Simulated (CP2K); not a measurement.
**C2H7BClFSi (SMILES CC([SiH3])(Cl)BF), step by step**

Wanted: a geometry optimisation (singlet C2H7BClFSi, PM6), then energy and forces (doublet C2H7BClFSi−, PM6), then energy and forces (doublet C2H7BClFSi−, PM6), then a structure relaxation (doublet C2H7BClFSi−, PM6), then a structure relaxation (doublet C2H7BClFSi−, PM6), then energy and forces (singlet C2H7BClFSi, PM6) of C2H7BClFSi. 

Program for the calculation: CP2K 2026.2.

2 further runs of the same task are left out: 1 that didn't finish, 1 set aside as unsound or not needed.

## (1) The structure to begin with

The species is C2H7BClFSi (13 atoms), meant as a singlet with charge 0. SMILES: `CC([SiH3])(Cl)BF`. Geometry: a rough force-field guess. This is one conformer, not always the lowest. The run starts from this shape.

Bond lengths: C1–C2 1.508 Å, C2–Si3 1.851 Å, C2–Cl4 1.731 Å, C2–B5 1.599 Å, B5–F6 1.434 Å, C1–H7 1.097 Å, C1–H8 1.064 Å, C1–H9 1.177 Å, Si3–H10 1.458 Å, Si3–H11 1.511 Å, Si3–H12 1.486 Å, B5–H13 1.222 Å. Some angles: C1–C2–Si3 107.4°, C1–C2–Cl4 113.0°, C1–C2–B5 110.8°, Si3–C2–Cl4 107.6°, Si3–C2–B5 109.4°, Cl4–C2–B5 108.5°, C2–B5–F6 122.0°, C2–C1–H7 113.1°, C2–C1–H8 112.1°, C2–C1–H9 105.8°.

## (2) A structure relaxation at PM6 (run 1)

The input, molecule.pdb:

```
HETATM    1 C    MOL A   1      -0.990  -0.194  -1.050  1.00  0.00           C
HETATM    2 C    MOL A   1      -0.342   0.231   0.244  1.00  0.00           C
HETATM    3 Si   MOL A   1       0.780  -1.140   0.779  1.00  0.00          SI
HETATM    4 Cl   MOL A   1      -1.485   0.498   1.516  1.00  0.00          CL
HETATM    5 B    MOL A   1       0.512   1.567   0.039  1.00  0.00           B
HETATM    6 F    MOL A   1       1.562   1.655  -0.934  1.00  0.00           F
HETATM    7 H    MOL A   1      -0.272  -0.327  -1.868  1.00  0.00           H
HETATM    8 H    MOL A   1      -1.598  -1.058  -0.928  1.00  0.00           H
HETATM    9 H    MOL A   1      -1.724   0.678  -1.343  1.00  0.00           H
HETATM   10 H    MOL A   1       0.042  -2.374   1.019  1.00  0.00           H
HETATM   11 H    MOL A   1       1.459  -0.764   2.075  1.00  0.00           H
HETATM   12 H    MOL A   1       1.853  -1.365  -0.224  1.00  0.00           H
HETATM   13 H    MOL A   1       0.223   2.559   0.691  1.00  0.00           H
END
```

The input, run.inp:

```
&GLOBAL
  PROJECT run
  RUN_TYPE GEO_OPT
  PRINT_LEVEL LOW
&END GLOBAL

&FORCE_EVAL
  METHOD Quickstep
  &DFT
    &QS
      METHOD PM6
      EPS_DEFAULT 1.0E-10
      &SE
        &COULOMB
          CUTOFF [angstrom] 50
          RC_RANGE [angstrom] 0
        &END COULOMB
        &EXCHANGE
          CUTOFF [angstrom] 50
          RC_RANGE [angstrom] 0
        &END EXCHANGE
      &END SE
    &END QS
    # cluster boundary conditions
    &POISSON
      PERIODIC NONE
      POISSON_SOLVER ANALYTIC
    &END POISSON
    &SCF
      SCF_GUESS ATOMIC
      EPS_SCF 1.0E-06
      MAX_SCF 100
      &DIAGONALIZATION
        ALGORITHM STANDARD
      &END DIAGONALIZATION
      &MIXING
        METHOD DIRECT_P_MIXING
        ALPHA 0.4
      &END MIXING
    &END SCF
    &PRINT
      &MOMENTS
        PERIODIC F
        REFERENCE COM
        MAX_MOMENT 1
      &END MOMENTS
      &MULLIKEN OFF
      &END MULLIKEN
      &HIRSHFELD OFF
      &END HIRSHFELD
    &END PRINT
  &END DFT
  # structure
  &SUBSYS
    # vacuum box
    &CELL
      ABC 11.6 12.9 11.9
      PERIODIC NONE
    &END CELL
    &TOPOLOGY
      COORD_FILE_NAME molecule.pdb
      COORD_FILE_FORMAT PDB
      CONN_FILE_FORMAT OFF
      &CENTER_COORDINATES
      &END CENTER_COORDINATES
    &END TOPOLOGY
  &END SUBSYS
&END FORCE_EVAL

# ionic moves
&MOTION
  &GEO_OPT
    OPTIMIZER BFGS
    MAX_ITER 100
    MAX_FORCE 4.5E-04
    RMS_FORCE 3.0E-04
  &END GEO_OPT
  &PRINT
    &TRAJECTORY
      &EACH
        GEO_OPT 1
      &END EACH
    &END TRAJECTORY
    &FORCES ON
      &EACH
        GEO_OPT 1
      &END EACH
    &END FORCES
    &RESTART OFF
    &END RESTART
    &RESTART_HISTORY OFF
    &END RESTART_HISTORY
  &END PRINT
&END MOTION
```

On the command line:

```sh
$ OMP_NUM_THREADS=1 cp2k.psmp -i run.inp -o run.out
```

What it wrote:

```text
CP2K| version string:                                       CP2K version 2026.2
[...]
 GLOBAL| Method name                                                        CP2K
[...]
 GLOBAL| Run type                                                        GEO_OPT
[...]
                             - Atoms:                                         13
[...]
                             - Spherical basis functions:                     41
[...]
 Number of electrons:                                                         36
[...]
     1 P_Mix/Diag. 0.40E+00    0.0     0.72498954       -36.6876919153 -3.67E+01
[...]
  *** SCF run converged in    18 steps ***
[...]
 ENERGY| Total FORCE_EVAL ( QS ) energy [hartree]            -43.932706053516199
[...]
 OPT| Step number                                                              0
[...]
 OPT| Total energy [hartree]                                      -43.9327060535
[...]
 OPT| Step number                                                             28
[...]
 OPT| Total energy [hartree]                                      -43.9515654273
[...]
     7 DIIS/Diag.  0.35E-06    0.0     0.00000083       -43.9515658626 -5.53E-09
  *** SCF run converged in     7 steps ***
  Core-core repulsion energy [eV]:                           2796.98707794183383
  Core Hamiltonian energy [eV]:                             -1918.33263060475815
  Two-electron integral energy [eV]:                        -4149.27475424452223
  Electronic energy [eV]:                                   -3992.97000772701949
  Total energy [eV]:                                        -1195.98292978518566
  Atomic reference energy [eV]:                              1191.46127104482957
  Heat of formation [kcal/mol]:                              -104.27193592295201
[...]
 ENERGY| Total FORCE_EVAL ( QS ) energy [hartree]            -43.951565862646348
[...]
```

Run time: 2.9 s. Hardware: 1 thread of Intel Xeon Platinum 8259CL at 2.50GHz (Skylake/Cascade Lake), shared host; peak memory 0.19 GiB.

Steps, from the record of the run:

| step | energy from the first frame kept (eV) | largest force (eV/Å) |
| --- | --- | --- |
| 1 | 0.0000 | 1.6924 |
| 3 | -0.1125 | 0.3169 |
| 5 | -0.1217 | 0.1107 |
| 7 | -0.1294 | 0.2034 |
| 9 | -0.1357 | 0.0895 |
| 11 | -0.1371 | 0.0345 |
| 13 | -0.1375 | 0.0174 |
| 15 | -0.1376 | 0.0119 |
| 17 | -0.1377 | 0.0309 |
| 19 | -0.1380 | 0.0273 |
| 21 | -0.1382 | 0.0129 |
| 23 | -0.1384 | 0.0186 |
| 25 | -0.1384 | 0.0117 |
| 27 | -0.1385 | 0.0124 |
| 29 | -0.1385 | 0.0070 |
| 30 | -0.1385 | 0.0070 |

After the run. Bond lengths: C1–C2 1.510 Å, C2–Si3 1.903 Å, C2–Cl4 1.818 Å, C2–B5 1.588 Å, B5–F6 1.335 Å, C1–H7 1.102 Å, C1–H8 1.102 Å, C1–H9 1.101 Å, Si3–H10 1.481 Å, Si3–H11 1.482 Å, Si3–H12 1.482 Å, B5–H13 1.185 Å. Some angles: C1–C2–Si3 116.3°, C1–C2–Cl4 108.8°, C1–C2–B5 109.3°, Si3–C2–Cl4 100.0°, Si3–C2–B5 116.0°, Cl4–C2–B5 105.3°, C2–B5–F6 116.8°, C2–C1–H7 112.3°, C2–C1–H8 112.6°, C2–C1–H9 111.9°.

## (3) The doublet anion: energy and forces at PM6 (run 2)

The input, molecule.pdb:

```
HETATM    1 C    MOL A   1       4.740   6.248   4.745  1.00  0.00           C
HETATM    2 C    MOL A   1       5.499   6.559   6.012  1.00  0.00           C
HETATM    3 Si   MOL A   1       6.580   5.158   6.712  1.00  0.00          SI
HETATM    4 Cl   MOL A   1       4.312   6.752   7.375  1.00  0.00          CL
HETATM    5 B    MOL A   1       6.205   7.974   5.866  1.00  0.00           B
HETATM    6 F    MOL A   1       7.057   8.120   4.849  1.00  0.00           F
HETATM    7 H    MOL A   1       5.409   6.092   3.883  1.00  0.00           H
HETATM    8 H    MOL A   1       4.117   5.343   4.836  1.00  0.00           H
HETATM    9 H    MOL A   1       4.046   7.059   4.473  1.00  0.00           H
HETATM   10 H    MOL A   1       5.737   3.971   6.985  1.00  0.00           H
HETATM   11 H    MOL A   1       7.217   5.646   7.958  1.00  0.00           H
HETATM   12 H    MOL A   1       7.632   4.801   5.732  1.00  0.00           H
HETATM   13 H    MOL A   1       6.032   8.892   6.596  1.00  0.00           H
END
```

The input, gas.inp:

```
&GLOBAL
    PROJECT gas
    RUN_TYPE ENERGY_FORCE
    PRINT_LEVEL MEDIUM
&END GLOBAL

&FORCE_EVAL
    METHOD QUICKSTEP
    &DFT
        CHARGE -1
        MULTIPLICITY 2
        UKS T
        &QS
            METHOD PM6
            EPS_DEFAULT 1.0E-10
            &SE
                &COULOMB
                    CUTOFF [angstrom] 50
                    RC_RANGE [angstrom] 0
                &END COULOMB
                &EXCHANGE
                    CUTOFF [angstrom] 50
                    RC_RANGE [angstrom] 0
                &END EXCHANGE
            &END SE
        &END QS
        &POISSON
            PERIODIC NONE
            POISSON_SOLVER ANALYTIC
        &END POISSON
        &SCF
            SCF_GUESS ATOMIC
            EPS_SCF 1.0E-06
            MAX_SCF 150
            ADDED_MOS 8
            &DIAGONALIZATION
                ALGORITHM STANDARD
            &END DIAGONALIZATION
            &MIXING
                METHOD DIRECT_P_MIXING
                ALPHA 0.4
            &END MIXING
        &END SCF
        &PRINT
            &MOMENTS
                PERIODIC F
                REFERENCE COM
                MAX_MOMENT 1
            &END MOMENTS
            &MO ON
                ENERGIES T
                OCCUPATION_NUMBERS T
                NDIGITS 6
                &EACH
                    QS_SCF 0
                &END EACH
                ADD_LAST NUMERIC
            &END MO
            &HIRSHFELD OFF
            &END HIRSHFELD
        &END PRINT
    &END DFT
    &SUBSYS
        &CELL
            ABC 11.6 12.9 12.1
            PERIODIC NONE
        &END CELL
        &TOPOLOGY
            COORD_FILE_NAME molecule.pdb
            COORD_FILE_FORMAT PDB
            CONN_FILE_FORMAT OFF
            &CENTER_COORDINATES
            &END CENTER_COORDINATES
        &END TOPOLOGY
    &END SUBSYS
    &PRINT
        &FORCES ON
        &END FORCES
    &END PRINT
&END FORCE_EVAL
```

On the command line:

```sh
$ OMP_NUM_THREADS=1 cp2k.psmp -i gas.inp -o gas.out
```

What it wrote:

```text
CP2K| version string:                                       CP2K version 2026.2
 CP2K| Input file name                                                   gas.inp

[... 201 lines left out ...]
  Step     Update method      Time    Convergence         Total energy    Change
[... 33 lines left out ...]
  Heat of formation [kcal/mol]:                              -111.46921636519241
[... 5 lines left out ...]
 *  \___/     SCF run NOT converged. To continue the calculation regardless,   *
 *    |             please set the keyword IGNORE_CONVERGENCE_FAILURE.         *
[... 5 lines left out ...]
 ===== Routine Calling Stack =====

            4 scf_env_do_scf
            3 qs_energies
            2 qs_forces
            1 CP2K
```

Run time: 3.3 s. Hardware: 1 thread of Intel Xeon Platinum 8259CL at 2.50GHz (Skylake/Cascade Lake), shared host; peak memory 0.18 GiB.

The iterations ended before the threshold was met.

## (4) The doublet anion: energy and forces at PM6 (run 3)

molecule.pdb is that of step 3.

The input, job.inp:

```
&GLOBAL
  PROJECT_NAME job
  RUN_TYPE ENERGY_FORCE
  PRINT_LEVEL MEDIUM
&END GLOBAL

&FORCE_EVAL
  METHOD Quickstep
  &DFT
    CHARGE -1
    MULTIPLICITY 2
    UKS T
    &QS
      METHOD PM6
      EPS_DEFAULT 1.0E-10
      &SE
        &COULOMB
          CUTOFF [angstrom] 50
          RC_RANGE [angstrom] 0
        &END COULOMB
        &EXCHANGE
          CUTOFF [angstrom] 50
          RC_RANGE [angstrom] 0
        &END EXCHANGE
      &END SE
    &END QS
    &POISSON
      PERIODIC NONE
      POISSON_SOLVER ANALYTIC
    &END POISSON
    ! self-consistent field
    &SCF
      SCF_GUESS ATOMIC
      EPS_SCF 1.0E-06
      MAX_SCF 40
      &OT ON
        MINIMIZER CG
        PRECONDITIONER FULL_SINGLE_INVERSE
      &END OT
      &OUTER_SCF
        EPS_SCF 1.0E-06
        MAX_SCF 10
      &END OUTER_SCF
    &END SCF
    ! extra output
    &PRINT
      &MOMENTS
        PERIODIC F
        REFERENCE COM
        MAX_MOMENT 1
      &END MOMENTS
      &MO_CUBES
        NLUMO 3
        NHOMO -1
        WRITE_CUBE F
      &END MO_CUBES
      &HIRSHFELD OFF
      &END HIRSHFELD
    &END PRINT
  &END DFT
  ! atoms, cell and kinds
  &SUBSYS
    ! box in angstrom
    &CELL
      ABC [angstrom] 11.6 12.9 12.1
      PERIODIC NONE
    &END CELL
    &TOPOLOGY
      COORD_FILE_NAME molecule.pdb
      COORD_FILE_FORMAT PDB
      CONN_FILE_FORMAT OFF
      &CENTER_COORDINATES
      &END CENTER_COORDINATES
    &END TOPOLOGY
  &END SUBSYS
  &PRINT
    &FORCES ON
    &END FORCES
  &END PRINT
&END FORCE_EVAL
```

On the command line:

```sh
$ OMP_NUM_THREADS=1 cp2k.psmp job.inp > job.out
```

What it wrote:

```text
CP2K| version string:                                       CP2K version 2026.2
[...]
 GLOBAL| Method name                                                        CP2K
[...]
 GLOBAL| Run type                                                   ENERGY_FORCE
[...]
                             - Atoms:                                         13
[...]
                             - Spherical basis functions:                     41
[...]
 Number of electrons:                                                         19
[...]
     1 OT CG       0.80E-01    0.0     0.11679197       -37.0154702827 -3.70E+01
[...]
    35 OT CG       0.30E+00    0.0     0.00000096       -43.9655643739 -4.11E-10
  *** SCF run converged in    35 steps ***
  Core-core repulsion energy [eV]:                           2797.08979067148221
  Core Hamiltonian energy [eV]:                             -1933.54812026790546
  Two-electron integral energy [eV]:                        -4119.81103810305740
  Electronic energy [eV]:                                   -3993.45363931943439
  Total energy [eV]:                                        -1196.36384864795195
  Atomic reference energy [eV]:                              1191.46127104482957
  Heat of formation [kcal/mol]:                              -113.05613427381651
[...]
 SE_DIPOLE| Moment [Debye]          1.76754175       4.29388326      -0.04686953
 SE_DIPOLE| Derivative [a.u.]       0.00000000       0.00000000       0.00000000
 *** WARNING in qs_scf_post_se.F:140 :: Printing of MO cube files not ***
 *** implemented for Semi-Empirical method.                           ***
 ENERGY| Total FORCE_EVAL ( QS ) energy [hartree]            -43.965564374112120
[...]
```

Wall time 4.2 s (1 thread of Intel Xeon Platinum 8259CL at 2.50GHz (Skylake/Cascade Lake), shared host); peak memory 0.19 GiB.

(Continued in part 2 of 2.)
